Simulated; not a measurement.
# TbAuO3: what a guessed cell relaxes into, part 4 of 4

Aim: relax a trial structure of TbAuO3 and see where it ends.

DFT PBE, scalar-relativistic, plane waves, PAW; 4f electrons in the core of a trivalent norm-conserving potential.

### 8 Outcome

This closing draws on all 4 parts. Changes of volume or cell count from the first structure of part 1.

```
                                                              quantity                                                                      value
                                symmetry at the end (tolerance 0.05 Å)                                                space group Pm-3m (No. 221)
                                                     conventional cell  a = 4.113 Å, b = 4.113 Å, c = 4.113 Å, α = 90.00°, β = 90.00°, γ = 90.00°
                                                                volume                                                              13.91 Å³/atom
energy over the elements (uncorrected; H, N, O, F and Cl as molecules)                                                              -1.07 eV/atom
                                                       gap on the mesh                                                               none (metal)
```

**Reading.** The symmetry goes from space group P4/mmm (No. 123) to space group Pm-3m (No. 221), and the volume per atom grows by 16.0 % from the first guess. It lies below the elements, which doesn't yet make it stable: competing phases were not computed in this session. No finished test with a distortion of lower symmetry is shown, so the end may be a saddle point. Spin-orbit coupling is left out for Au, Tb. The lanthanide's 4f electrons sit in the core of its potential, so it is trivalent by construction and shows no f bands or moments. Other magnetic orders were not searched.

Run times: 6 of the runs behind this (inputs of 5 atoms) took 5.5 s to 3.5 min of wall time each (median 24 s), on one thread of Arm Neoverse V1. Among them: PBE single point (3 runs), 5.5 to 22 s each; PBE cell relaxation (2 runs), 26 s to 3.5 min each. Launch command: `dft run input.yaml --threads 1 --pin off --max-ram 2560MiB --backend cpu --events-out ev --progress --plain --runs-dir out`. Each time covers all that its run computed. The hosts were shared with other jobs. The program was a development build.
